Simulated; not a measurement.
# InSb (buck sheet): nanoribbons, part 2 of 4

This session works out how edge energy and gap follow a ribbon's edge and width, starting from InSb (buck sheet); the parent structure is relaxed first.

DFT PBE, scalar-relativistic, plane waves, PAW. The steps go on from the part before.

## 3. Rough relaxation on the coarse mesh

File input.yaml:

```yaml
crystal:
  lattice:
    - [4.46295, 0.0, 0.0]
    - [-2.231475, 3.865028, 0.0]
    - [0.0, 0.0, 18.0]
  atoms:
    - { symbol: In, position: [0.33333333, 0.66666667, 0.5] }
    - { symbol: Sb, position: [0.66666667, 0.33333333, 0.53228378] }
  periodic: [true, true, false]
basis:
  ecutwfc: 420
kpoints:
  mp_grid: { grid: [6, 6, 1] }
hamiltonian:
  xc: pbe
scf:
  occupations: { method: gaussian, width: 0.1 }
output:
  forces: true
  stress: true
  eigenvalues: true
relax:
  adjacent_minimum: "off"
  f_tol: 0.05
  max_steps: 80
  cell: { stress_2d_tol: 0.02 }
```

Command:

```bash
> dft run input.yaml --threads 4 --pin off --max-ram 11264MiB --backend cpu --events-out ev --progress --plain --runs-dir out
```

Standard output:

```text
Warning: crystal.periodic: the lattice vector that does not repeat stood 0.000° off the slab's normal, 18.000 Å along it as the deck builds it. The run solves the slab on a vector along the normal, 24.962 Å long, with every atom where it was (on the deck's vector they left 17.42 Å outside them, and the widest stretch free of ions among them is 0.58 Å). A fractional position that the run reports is one of the run's cell, which starts as this one, and not of the deck's: it goes into a deck with that cell's vectors. The slab on that cell runs as it stands in a deck that lists each atom with its symbol and moment, types crystal.periodic and leaves out crystal.checkpoint, crystal.saddle_side, crystal.structure_sha256, crystal.space_group, crystal.setting, crystal.reduce_to_primitive, crystal.supercell, crystal.defects and each atom's wyckoff. Where those keys changed the vectors of the plane, lay the indices of each lattice_plane and lattice_line anew on these rows. Along the normal they count this vector already. An outside_sphere can name other atoms there (type this run's as sites). In the order of the run's atom list the slab is: crystal.lattice: [[4.46295, 0.0, 0.0], [-2.231475, 3.865028, 0.0], [0.0, -0.0, 24.96221608]]; position: [0.3333333299999999, 0.66666667, 0.36054491200446337]; position: [0.6666666700000001, 0.33333333000000004, 0.38382441724300626];
Warning: RAYON_NUM_THREADS=4 ignored (pool sized by the plan → 4); use --threads N
crystal.periodic: the lattice vector that does not repeat stood 0.000° off the slab's normal, 18.000 Å along it as the deck builds it. The run solves the slab on a vector along the normal, 24.962 Å long, with every atom where it was (on the deck's vector they left 17.42 Å outside them, and the widest stretch free of ions among them is 0.58 Å). A fractional position that the run reports is one of the run's cell, which starts as this one, and not of the deck's: it goes into a deck with that cell's vectors. The slab on that cell runs as it stands in a deck that lists each atom with its symbol and moment, types crystal.periodic and leaves out crystal.checkpoint, crystal.saddle_side, crystal.structure_sha256, crystal.space_group, crystal.setting, crystal.reduce_to_primitive, crystal.supercell, crystal.defects and each atom's wyckoff. Where those keys changed the vectors of the plane, lay the indices of each lattice_plane and lattice_line anew on these rows. Along the normal they count this vector already. An outside_sphere can name other atoms there (type this run's as sites). In the order of the run's atom list the slab is: crystal.lattice: [[4.46295, 0.0, 0.0], [-2.231475, 3.865028, 0.0], [0.0, -0.0, 24.96221608]]; position: [0.3333333299999999, 0.66666667, 0.36054491200446337]; position: [0.6666666700000001, 0.33333333000000004, 0.38382441724300626];
Engine: dft, aarch64-unknown-linux-gnu
Pseudopotentials: kind: paw
Pseudopotential: In, paw, valence charge 13, recommended cutoff 420 eV (normal), In.paw
Pseudopotential: Sb, paw, valence charge 15, recommended cutoff 420 eV (normal), Sb.paw
Functional definition: PBE
  parameter kappa = 0.804
  parameter beta = 0.06672455060314922
  exchange = pbe_x(kappa = kappa, mu = beta*pi^2/3)
  correlation = pbe_c(beta = beta)
Crystal: 2 atoms, lattice volume = 430.584 Å³
Basis set: ecut = 420 eV, 8465 PW (Γ), exchange–correlation on 60×60×360 points (8 copies of the dense FFT grid, shifted against one another)
Bands: 18, of which v1, the nominal top of the filled ones, is band 14 counted from 1 (13 counted from 0)
Symmetry: 6 space group operations
Space group: P3m1 (ITA 156), of the structure as read, at distance tolerance 7.6e-5 Å
k-points: 7 of 36 (time reversal used)
Non-local potential: In, projectors of the file, l = 0: 2, l = 1: 2, l = 2: 2, l = 3: 2
Non-local potential: Sb, projectors of the file, l = 0: 2, l = 1: 2, l = 2: 2, l = 3: 2
PAW form: soft (Blöchl's): semilocal exchange-correlation on the pseudo side does not see the compensation charge
PAW one-centre angular grid: In, 590 points (default); XC on 64 Gauss nodes
PAW one-centre angular grid: Sb, 590 points (default); XC on 64 Gauss nodes
Initial density: superposition of atomic densities (neutral atoms: chi_scale 0, normalization atom), corrected by the library's trained network
Initial wavefunctions: pseudopotential atomic-orbital guess
Functional: x = pbe(κ = 0.804, μ = 0.2195149727645171), c = pbe(β = 0.06672455060314922)
SCF iter   1: F=—  HF=-12081.575519 eV  |F-HF|=—  |Δ(HF+E_count)|=         —  Δρ=1.07e-3  dr2=9.02e-3  ethr=1.77e-3  ⟨swp⟩=9.4  Hψ=907  notcnv=0
preconditioner: auto → Resta (q_TF=auto, 1.730 Å⁻¹)  ε∞=1.3  [insulator: Δε(μ)=1.031 eV  Ē_g=13.637 eV  σ=0.100 eV  W_gap=1.00  n_scr=42 (ndim 8)  ℏωp=7.6 eV  f_vac=0.795  D(μ)=0.00/eV (n_scr^D=0)  ε∞_Penn≈1.3  vacuum switching on, ρ_ref=1.3e-2 e/Å³]
SCF iter   2: F=—  HF=-12081.577811 eV  |F-HF|=—  |Δ(HF+E_count)|=   2.29e-3  Δρ=4.50e-4  dr2=1.42e-3  ethr=3.22e-5  ⟨swp⟩=3.7  Hψ=366  notcnv=0
SCF iter   3: F=—  HF=-12081.579422 eV  |F-HF|=—  |Δ(HF+E_count)|=   1.61e-3  Δρ=2.36e-4  dr2=1.30e-3  ethr=5.07e-6  ⟨swp⟩=3.3  Hψ=294  notcnv=0
SCF iter   4: F=—  HF=-12081.579359 eV  |F-HF|=—  |Δ(HF+E_count)|=   6.26e-5  Δρ=1.08e-4  dr2=1.63e-4  ethr=4.65e-6  ⟨swp⟩=3.3  Hψ=222  notcnv=0
SCF iter   5: F=—  HF=-12081.579417 eV  |F-HF|=—  |Δ(HF+E_count)|=   5.82e-5  Δρ=3.10e-5  dr2=5.68e-6  ethr=5.82e-7  ⟨swp⟩=3.4  Hψ=210  notcnv=0
SCF iter   6: F=—  HF=-12081.579473 eV  |F-HF|=—  |Δ(HF+E_count)|=   5.62e-5  Δρ=9.65e-6  dr2=4.40e-7  ethr=2.03e-8  ⟨swp⟩=3.4  Hψ=256  notcnv=0
iter 7 did not close the SCF: its close was put off until two iterations running show no level that it waits for move by more than its bar (scf_convergence_deferred on its scf_iter line)
SCF iter   7: F=-12081.579475 eV  HF=-12081.579475 eV  |F-HF|=1.38e-7  |Δ(HF+E_count)|=   1.32e-6  Δρ=2.47e-6  dr2=3.24e-8  ethr=3.57e-10  ⟨swp⟩=15.9  Hψ=906  notcnv=0
iter 8 did not close the SCF: its close was put off until two iterations running show no level that it waits for move by more than its bar (scf_convergence_deferred on its scf_iter line)
SCF iter   8: F=-12081.579475 eV  HF=-12081.579475 eV  |F-HF|=7.64e-9  |Δ(HF+E_count)|=   1.48e-7  Δρ=3.85e-7  dr2=5.64e-10  ethr=1.16e-10  ⟨swp⟩=6.6  Hψ=567  notcnv=0
SCF iter   9: F=-12081.579475 eV  HF=-12081.579475 eV  |F-HF|=1.27e-11  |Δ(HF+E_count)|=   7.95e-9  Δρ=8.10e-8  dr2=1.88e-11  ethr=2.01e-12  ⟨swp⟩=3.4  Hψ=497  notcnv=0
SCF 1 converged in 9 iterations: F = -12081.579475 eV  dr2 = 1.88e-11
relax step   1: F+E_penalty+E_count = -12081.57947498 eV  Δ(F+E_penalty+E_count) = +0.000e0 eV  max|allowed force component| = 6.937e-1 eV/Å  Δτ_max = 0.0000 Å  P = +3.832 N/m  Ω = 430.584 Å³  fix = [c, alpha, beta]  reactions: c +0.000 N/m  (9 SCF iters, dr2 threshold 1.00e-7 eV, accepted)
Crystal: 2 atoms, lattice volume = 461.349 Å³
Basis set: ecut = 420 eV, 9101 PW (Γ), exchange–correlation on 60×60×360 points (8 copies of the dense FFT grid, shifted against one another)
Initial density: handed on by an earlier stage of this run
Initial wavefunctions: those handed on with the density
iter 1 solved again at ethr=1.94e-4 eV; its pass at ethr=3.10e-3 eV (dr2=5.44e-2 eV) is discarded
SCF iter   1: F=—  HF=-12081.784285 eV  |F-HF|=—  |Δ(HF+E_count)|=         —  Δρ=3.55e-3  dr2=5.42e-2  ethr=1.94e-4  ⟨swp⟩=1.9  Hψ=1108  notcnv=0
preconditioner: auto → Resta (q_TF=auto, 1.710 Å⁻¹)  ε∞=1.3  [insulator: Δε(μ)=0.786 eV  Ē_g=13.114 eV  σ=0.100 eV  W_gap=1.00  n_scr=42 (ndim 8)  ℏωp=7.3 eV  f_vac=0.785  D(μ)=0.00/eV (n_scr^D=0)  ε∞_Penn≈1.3  vacuum switching on, ρ_ref=1.2e-2 e/Å³]
SCF iter   2: F=—  HF=-12081.773284 eV  |F-HF|=—  |Δ(HF+E_count)|=   1.10e-2  Δρ=1.52e-3  dr2=1.74e-2  ethr=1.94e-4  ⟨swp⟩=2.3  Hψ=226  notcnv=0
SCF iter   3: F=—  HF=-12081.775742 eV  |F-HF|=—  |Δ(HF+E_count)|=   2.46e-3  Δρ=1.08e-3  dr2=2.81e-2  ethr=6.22e-5  ⟨swp⟩=3.4  Hψ=284  notcnv=0
SCF iter   4: F=—  HF=-12081.771855 eV  |F-HF|=—  |Δ(HF+E_count)|=   3.89e-3  Δρ=3.62e-4  dr2=7.25e-4  ethr=6.22e-5  ⟨swp⟩=3.6  Hψ=209  notcnv=0
SCF iter   5: F=—  HF=-12081.771992 eV  |F-HF|=—  |Δ(HF+E_count)|=   1.38e-4  Δρ=9.22e-5  dr2=3.19e-5  ethr=2.59e-6  ⟨swp⟩=2.1  Hψ=176  notcnv=0
SCF iter   6: F=—  HF=-12081.772050 eV  |F-HF|=—  |Δ(HF+E_count)|=   5.81e-5  Δρ=1.79e-5  dr2=1.07e-6  ethr=1.14e-7  ⟨swp⟩=3.3  Hψ=260  notcnv=0
SCF iter   7: F=-12081.772051 eV  HF=-12081.772051 eV  |F-HF|=6.78e-8  |Δ(HF+E_count)|=   4.43e-7  Δρ=4.94e-6  dr2=8.67e-8  ethr=7.14e-10  ⟨swp⟩=12.1  Hψ=836  notcnv=0
SCF 2 converged in 7 iterations: F = -12081.772051 eV  dr2 = 8.67e-8
relax step   2: F+E_penalty+E_count = -12081.77205070 eV  Δ(F+E_penalty+E_count) = -1.926e-1 eV  max|allowed force component| = 4.854e-1 eV/Å  Δτ_max = 0.1956 Å  P = +0.005 N/m  Ω = 461.349 Å³  energy of the carried Pulay correction = -1.059e-3 eV  fix = [c, alpha, beta]  reactions: c +0.000 N/m  (7 SCF iters, dr2 threshold 2.00e-7 eV, accepted)
Crystal: 2 atoms, lattice volume = 470.472 Å³
Basis set: ecut = 420 eV, 9197 PW (Γ), exchange–correlation on 60×60×360 points (8 copies of the dense FFT grid, shifted against one another)
iter 1 solved again at ethr=6.90e-5 eV; its pass at ethr=3.10e-3 eV (dr2=1.93e-2 eV) is discarded
SCF iter   1: F=—  HF=-12081.826305 eV  |F-HF|=—  |Δ(HF+E_count)|=         —  Δρ=1.90e-3  dr2=1.94e-2  ethr=6.90e-5  ⟨swp⟩=2.0  Hψ=1007  notcnv=0
preconditioner: auto → Resta (q_TF=auto, 1.705 Å⁻¹)  ε∞=1.3  [insulator: Δε(μ)=0.681 eV  Ē_g=13.108 eV  σ=0.100 eV  W_gap=1.00  n_scr=42 (ndim 8)  ℏωp=7.3 eV  f_vac=0.793  D(μ)=0.00/eV (n_scr^D=0)  ε∞_Penn≈1.3  vacuum switching on, ρ_ref=1.2e-2 e/Å³]
SCF iter   2: F=—  HF=-12081.819792 eV  |F-HF|=—  |Δ(HF+E_count)|=   6.51e-3  Δρ=8.70e-4  dr2=3.01e-3  ethr=6.90e-5  ⟨swp⟩=2.3  Hψ=169  notcnv=0
SCF iter   3: F=—  HF=-12081.818984 eV  |F-HF|=—  |Δ(HF+E_count)|=   8.07e-4  Δρ=2.23e-4  dr2=1.53e-3  ethr=1.07e-5  ⟨swp⟩=3.3  Hψ=225  notcnv=0
SCF iter   4: F=—  HF=-12081.818750 eV  |F-HF|=—  |Δ(HF+E_count)|=   2.34e-4  Δρ=9.72e-5  dr2=1.96e-4  ethr=5.46e-6  ⟨swp⟩=2.9  Hψ=193  notcnv=0
SCF iter   5: F=—  HF=-12081.818770 eV  |F-HF|=—  |Δ(HF+E_count)|=   1.97e-5  Δρ=3.56e-5  dr2=7.04e-6  ethr=6.98e-7  ⟨swp⟩=2.9  Hψ=163  notcnv=0
SCF iter   6: F=—  HF=-12081.818771 eV  |F-HF|=—  |Δ(HF+E_count)|=   1.16e-6  Δρ=7.96e-6  dr2=3.52e-7  ethr=2.51e-8  ⟨swp⟩=3.1  Hψ=233  notcnv=0
SCF iter   7: F=-12081.818771 eV  HF=-12081.818771 eV  |F-HF|=6.34e-9  |Δ(HF+E_count)|=   2.14e-7  Δρ=1.80e-6  dr2=1.40e-8  ethr=7.14e-10  ⟨swp⟩=11.4  Hψ=766  notcnv=0
SCF 3 converged in 7 iterations: F = -12081.818771 eV  dr2 = 1.40e-8
relax step   3: F+E_penalty+E_count = -12081.81877104 eV  Δ(F+E_penalty+E_count) = -4.672e-2 eV  max|allowed force component| = 7.086e-2 eV/Å  Δτ_max = 0.1159 Å  P = +0.194 N/m  Ω = 470.472 Å³  energy of the carried Pulay correction = -1.360e-3 eV  fix = [c, alpha, beta]  reactions: c +0.000 N/m  (7 SCF iters, dr2 threshold 2.00e-7 eV, accepted)
Crystal: 2 atoms, lattice volume = 471.756 Å³
Basis set: ecut = 420 eV, 9221 PW (Γ), exchange–correlation on 60×60×360 points (8 copies of the dense FFT grid, shifted against one another)
iter 1 solved again at ethr=6.95e-7 eV; its pass at ethr=3.10e-3 eV (dr2=1.95e-4 eV) is discarded
SCF iter   1: F=—  HF=-12081.820087 eV  |F-HF|=—  |Δ(HF+E_count)|=         —  Δρ=1.76e-4  dr2=1.46e-4  ethr=6.95e-7  ⟨swp⟩=3.7  Hψ=909  notcnv=0
preconditioner: auto → Resta (q_TF=auto, 1.704 Å⁻¹)  ε∞=1.3  [insulator: Δε(μ)=0.701 eV  Ē_g=13.153 eV  σ=0.100 eV  W_gap=1.00  n_scr=42 (ndim 8)  ℏωp=7.3 eV  f_vac=0.790  D(μ)=0.00/eV (n_scr^D=0)  ε∞_Penn≈1.3  vacuum switching on, ρ_ref=1.3e-2 e/Å³]
SCF iter   2: F=—  HF=-12081.820055 eV  |F-HF|=—  |Δ(HF+E_count)|=   3.21e-5  Δρ=7.68e-5  dr2=3.93e-5  ethr=5.23e-7  ⟨swp⟩=2.3  Hψ=188  notcnv=0
SCF iter   3: F=—  HF=-12081.820055 eV  |F-HF|=—  |Δ(HF+E_count)|=   2.73e-7  Δρ=4.58e-5  dr2=3.83e-5  ethr=1.40e-7  ⟨swp⟩=3.4  Hψ=240  notcnv=0
SCF iter   4: F=—  HF=-12081.820049 eV  |F-HF|=—  |Δ(HF+E_count)|=   5.89e-6  Δρ=1.38e-5  dr2=1.49e-6  ethr=1.37e-7  ⟨swp⟩=3.0  Hψ=181  notcnv=0
SCF iter   5: F=-12081.820049 eV  HF=-12081.820049 eV  |F-HF|=2.35e-8  |Δ(HF+E_count)|=   7.65e-8  Δρ=4.16e-6  dr2=6.65e-8  ethr=7.14e-10  ⟨swp⟩=8.7  Hψ=827  notcnv=0
SCF 4 converged in 5 iterations: F = -12081.820049 eV  dr2 = 6.65e-8
relax step   4: F+E_penalty+E_count = -12081.82004918 eV  Δ(F+E_penalty+E_count) = -1.278e-3 eV  max|allowed force component| = 1.583e-2 eV/Å  Δτ_max = 0.0102 Å  P = +0.074 N/m  Ω = 471.756 Å³  energy of the carried Pulay correction = -1.402e-3 eV  fix = [c, alpha, beta]  reactions: c +0.000 N/m  (5 SCF iters, dr2 threshold 2.00e-7 eV, accepted)
Crystal: 2 atoms, lattice volume = 472.802 Å³
Basis set: ecut = 420 eV, 9269 PW (Γ), exchange–correlation on 60×60×360 points (8 copies of the dense FFT grid, shifted against one another)
iter 1 solved again at ethr=1.06e-7 eV; its pass at ethr=3.10e-3 eV (dr2=2.98e-5 eV) is discarded
SCF iter   1: F=—  HF=-12081.820114 eV  |F-HF|=—  |Δ(HF+E_count)|=         —  Δρ=5.31e-5  dr2=1.79e-5  ethr=1.06e-7  ⟨swp⟩=3.6  Hψ=909  notcnv=0
preconditioner: auto → Resta (q_TF=auto, 1.703 Å⁻¹)  ε∞=1.3  [insulator: Δε(μ)=0.694 eV  Ē_g=13.135 eV  σ=0.100 eV  W_gap=1.00  n_scr=42 (ndim 8)  ℏωp=7.2 eV  f_vac=0.790  D(μ)=0.00/eV (n_scr^D=0)  ε∞_Penn≈1.3  vacuum switching on, ρ_ref=1.3e-2 e/Å³]
SCF iter   2: F=—  HF=-12081.820119 eV  |F-HF|=—  |Δ(HF+E_count)|=   5.69e-6  Δρ=2.51e-5  dr2=9.57e-6  ethr=6.41e-8  ⟨swp⟩=2.0  Hψ=189  notcnv=0
SCF iter   3: F=—  HF=-12081.820159 eV  |F-HF|=—  |Δ(HF+E_count)|=   3.94e-5  Δρ=1.73e-5  dr2=3.47e-6  ethr=3.42e-8  ⟨swp⟩=3.7  Hψ=225  notcnv=0
SCF iter   4: F=—  HF=-12081.820159 eV  |F-HF|=—  |Δ(HF+E_count)|=   2.40e-7  Δρ=8.44e-6  dr2=4.44e-7  ethr=1.24e-8  ⟨swp⟩=2.6  Hψ=155  notcnv=0
SCF iter   5: F=—  HF=-12081.820159 eV  |F-HF|=—  |Δ(HF+E_count)|=   3.95e-8  Δρ=2.40e-6  dr2=3.66e-8  ethr=1.58e-9  ⟨swp⟩=2.7  Hψ=201  notcnv=0
SCF iter   6: F=-12081.820159 eV  HF=-12081.820159 eV  |F-HF|=1.51e-10  |Δ(HF+E_count)|=   1.16e-8  Δρ=4.17e-7  dr2=8.34e-10  ethr=4.40e-11  ⟨swp⟩=9.4  Hψ=697  notcnv=0
SCF 5 converged in 6 iterations: F = -12081.820159 eV  dr2 = 8.34e-10
relax step   5: F+E_penalty+E_count = -12081.82015863 eV  Δ(F+E_penalty+E_count) = -1.094e-4 eV  max|allowed force component| = 1.407e-3 eV/Å  Δτ_max = 0.0023 Å  P = +0.010 N/m  Ω = 472.802 Å³  energy of the carried Pulay correction = -1.436e-3 eV  fix = [c, alpha, beta]  reactions: c +0.000 N/m  (6 SCF iters, dr2 threshold 1.23e-8 eV, accepted)
Basis set: ecut = 420 eV, 9269 PW (Γ), exchange–correlation on 64×64×360 points (8 copies of the dense FFT grid, shifted against one another)
Initial wavefunctions: pseudopotential atomic-orbital guess (no wavefunctions were taken with the density)
iter 1 solved again at ethr=7.83e-7 eV; its pass at ethr=3.10e-3 eV (dr2=2.19e-4 eV) is discarded
SCF iter   1: F=—  HF=-12081.821141 eV  |F-HF|=—  |Δ(HF+E_count)|=         —  Δρ=4.44e-5  dr2=1.73e-6  ethr=7.83e-7  ⟨swp⟩=5.3  Hψ=1350  notcnv=0
preconditioner: auto → Resta (q_TF=auto, 1.703 Å⁻¹)  ε∞=1.3  [insulator: Δε(μ)=0.695 eV  Ē_g=13.133 eV  σ=0.100 eV  W_gap=1.00  n_scr=42 (ndim 8)  ℏωp=7.2 eV  f_vac=0.790  D(μ)=0.00/eV (n_scr^D=0)  ε∞_Penn≈1.3  vacuum switching on, ρ_ref=1.3e-2 e/Å³]
SCF iter   2: F=—  HF=-12081.821173 eV  |F-HF|=—  |Δ(HF+E_count)|=   3.20e-5  Δρ=1.94e-5  dr2=3.16e-7  ethr=6.19e-9  ⟨swp⟩=3.4  Hψ=295  notcnv=0
SCF iter   3: F=—  HF=-12081.821180 eV  |F-HF|=—  |Δ(HF+E_count)|=   6.82e-6  Δρ=5.22e-6  dr2=6.69e-8  ethr=1.13e-9  ⟨swp⟩=2.6  Hψ=184  notcnv=0
SCF iter   4: F=—  HF=-12081.821181 eV  |F-HF|=—  |Δ(HF+E_count)|=   9.43e-7  Δρ=1.98e-6  dr2=1.27e-7  ethr=2.39e-10  ⟨swp⟩=3.0  Hψ=242  notcnv=0
SCF iter   5: F=—  HF=-12081.821181 eV  |F-HF|=—  |Δ(HF+E_count)|=   4.70e-8  Δρ=5.65e-7  dr2=7.42e-10  ethr=2.39e-10  ⟨swp⟩=3.1  Hψ=203  notcnv=0
SCF iter   6: F=—  HF=-12081.821181 eV  |F-HF|=—  |Δ(HF+E_count)|=   1.48e-8  Δρ=1.42e-7  dr2=4.70e-11  ethr=2.65e-12  ⟨swp⟩=3.7  Hψ=260  notcnv=0
SCF iter   7: F=-12081.821181 eV  HF=-12081.821181 eV  |F-HF|=1.09e-11  |Δ(HF+E_count)|=   1.42e-9  Δρ=3.25e-8  dr2=2.58e-12  ethr=1.00e-12  ⟨swp⟩=11.4  Hψ=929  notcnv=0
SCF 6 converged in 7 iterations: F = -12081.821181 eV  dr2 = 2.58e-12
relax step   6: F+E_penalty+E_count = -12081.82118127 eV  Δ(F+E_penalty+E_count) = -1.023e-3 eV  max|allowed force component| = 1.598e-3 eV/Å  Δτ_max = 0.0000 Å  P = +0.003 N/m  Ω = 472.802 Å³  fix = [c, alpha, beta]  reactions: c +0.000 N/m  stress off target by 3.16e-3 N/m on what of the cell is left free  SCF on the basis re-selected at this cell (its energy is not comparable with the rows above)  (7 SCF iters)
basis re-selected at this cell: Δ(F+E_penalty+E_count) = -1.023e-3 eV, ΔP = -0.007 N/m vs the last step (what re-selecting the basis moved, of the pressure what is left beyond the Pulay correction that the steps carried, after the strain that the cell walked since its last selection, with what the two solves' SCF thresholds leave and, on support functions, any second-order correction that the steps lacked; it is no measure of the basis error at this ecutwfc). The dense FFT grid was sized anew with the basis: this SCF ran on 32×32×180 points, the steps before it on 30×30×180, so part of this shift can come from that change (see relax.cell in the input reference). This SCF's stress stands 3.16e-3 N/m from its target on what of the cell is left free (relax.cell.stress_2d_tol is 2.00e-2 N/m) and its largest allowed force component is 1.60e-3 eV/Å (relax.f_tol is 5.00e-2 eV/Å): within both
SCF converged after 7 iterations
Free energy (F): -12081.821181 eV
Harris-Foulkes:  -12081.821181 eV  (|F-HF|=1.09e-11)
Internal energy: -12081.821181 eV  (E = F + TS)
E sigma→0 (E₀):  -12081.821181 eV
Entropy (-TS):   -0.000000 eV (-0.000 meV/atom)
Fermi energy:    -4.450610 eV
--- Per-component energies (eV) ---
  E_band       = -583.729902
  E_kinetic    = 447.758524
  E_local      = -23633.227043  (includes V_loc(G=0)·N_el)
  E_nonlocal   = 729.008127
  E_hartree    = 11431.627874
  E_xc         = -352.438724
  E_vxc        = -193.576465  (∫ρ·V_xc dr)
  E_paw        = -8729.570493  (= ΣΔE_a)
  E_vpaw       = -796.948779  (= ΣTr[D̂ρ^β])
  E_aug_tail   = 0.000024  (compensation charges beyond the density's cutoff)
  E_ewald      = 8025.020530
  E_smearing   = -0.000000  (= −TS)
  E_closure    = -0.000000  (closes the sum)
  Σ components = -12081.821181   (vs F -12081.821181, Δ=0.00e0)
--- Forces (eV/Å), atoms counted from 1 ---
  atom   1  In     0.00000000    -0.00000000     0.00159845
  atom   2  Sb     0.00000000     0.00000000    -0.00159845
  max |Σ_I F_I| component: 8.57e-9 eV/Å
--- 2D stress c σ (N/m, compression-positive) ---
        0.003163       0.000000      -0.000000
        0.000000       0.003163       0.000000
       -0.000000       0.000000       0.000000
  P = ½ c Tr σ = 0.0032 N/m
--- Band table (eV; the first three rows and the last of 7) ---
  k-point 0: bands = ["-32.7577", "-32.7577", "-32.7178", "-32.7178", "-32.7157", "-18.9927", "-18.9299", "-18.9299", "-18.8593", "-18.8593", "-14.0241", "-7.0723", "-4.8030", "-4.8030", "-4.1084", "-1.9257", "-0.6899", "-0.6899"]
  k-point 1: bands = ["-32.7579", "-32.7574", "-32.7179", "-32.7177", "-32.7155", "-18.9880", "-18.9354", "-18.9291", "-18.8618", "-18.8535", "-13.8279", "-7.5463", "-5.8352", "-5.1656", "-2.9272", "-1.8462 (-1.8462°)", "-0.7544", "-0.0116"]
  k-point 2: bands = ["-32.7582", "-32.7569", "-32.7181", "-32.7176", "-32.7151", "-18.9800", "-18.9451", "-18.9282", "-18.8669", "-18.8413", "-13.3244", "-8.9623", "-5.7093", "-5.6449", "-3.1029", "-2.1689", "-0.0942", "0.7434"]
  k-point 6: bands = ["-32.7577", "-32.7573", "-32.7181", "-32.7177", "-32.7148", "-18.9681", "-18.9538", "-18.9309", "-18.8685", "-18.8356", "-12.7712", "-9.8129", "-7.1094", "-4.8443", "-3.4687", "-0.2637", "0.3278", "0.8703"]
  ° read free of the cell's end (the report's vacuum.weakly_bound_levels)
--- Relaxed structure (5 steps of the walk, 5 accepted, 1 SCFs on fresh bases) ---
  F+E_penalty+E_count = -12081.82118127 eV   max|allowed force component| = 1.598e-3 eV/Å   (the final SCF, on the basis selected at the relaxed cell)
  cell:  # Å, volume = 472.8024 Å³
    - [4.676629549671824, -1.2141489210888953e-33, 5.998489860764373e-128]
    - [-2.338314774835912, 4.050079994104778, -1.0457397832970563e-127]
    - [3.355081314528763e-127, -4.816835026448291e-127, 24.96221608]
  atoms:
    - { symbol: In, position: [0.3333333333333333, 0.6666666666666666, 0.35685397304737204] }
    - { symbol: Sb, position: [0.6666666666666667, 0.3333333333333333, 0.38751535620009764] }
```

Run time: 12 s. Hardware: 4 threads of Arm Neoverse V1, shared host; peak memory 0.69 GiB.

Step by step:

| step | energy from step 1 (eV/cell) | largest force component (eV/Å) | pressure (GPa) | volume (Å³) |
| --- | --- | --- | --- | --- |
| 1 | 0.0000 | 0.6937 | n/a | 430.58 |
| 2 | -0.1926 | 0.4854 | n/a | 461.35 |
| 3 | -0.2393 | 0.0709 | n/a | 470.47 |
| 4 | -0.2406 | 0.0158 | n/a | 471.76 |
| 5 | -0.2407 | 0.0014 | n/a | 472.80 |
| 6 | -0.2417 | 0.0016 | n/a | 472.80 |

Step 1 is the start. Step 6 repeats the geometry before it on a plane-wave basis chosen anew for that cell, so its energy need not be comparable with the rows above.

|  | before | after | change |
| --- | --- | --- | --- |
| a (Å) | 4.463 | 4.677 | +4.8 % |
| b (Å) | 4.463 | 4.677 | +4.8 % |
| shortest distance (Å) | 2.641 | 2.806 | +6.2 % |
| space group (0.01 Å) | P3m1 | P3m1 | same |

The run keeps the 6 symmetry operations of the start, so it could not have lowered the symmetry.

(Part 2 of 4 ends here.)
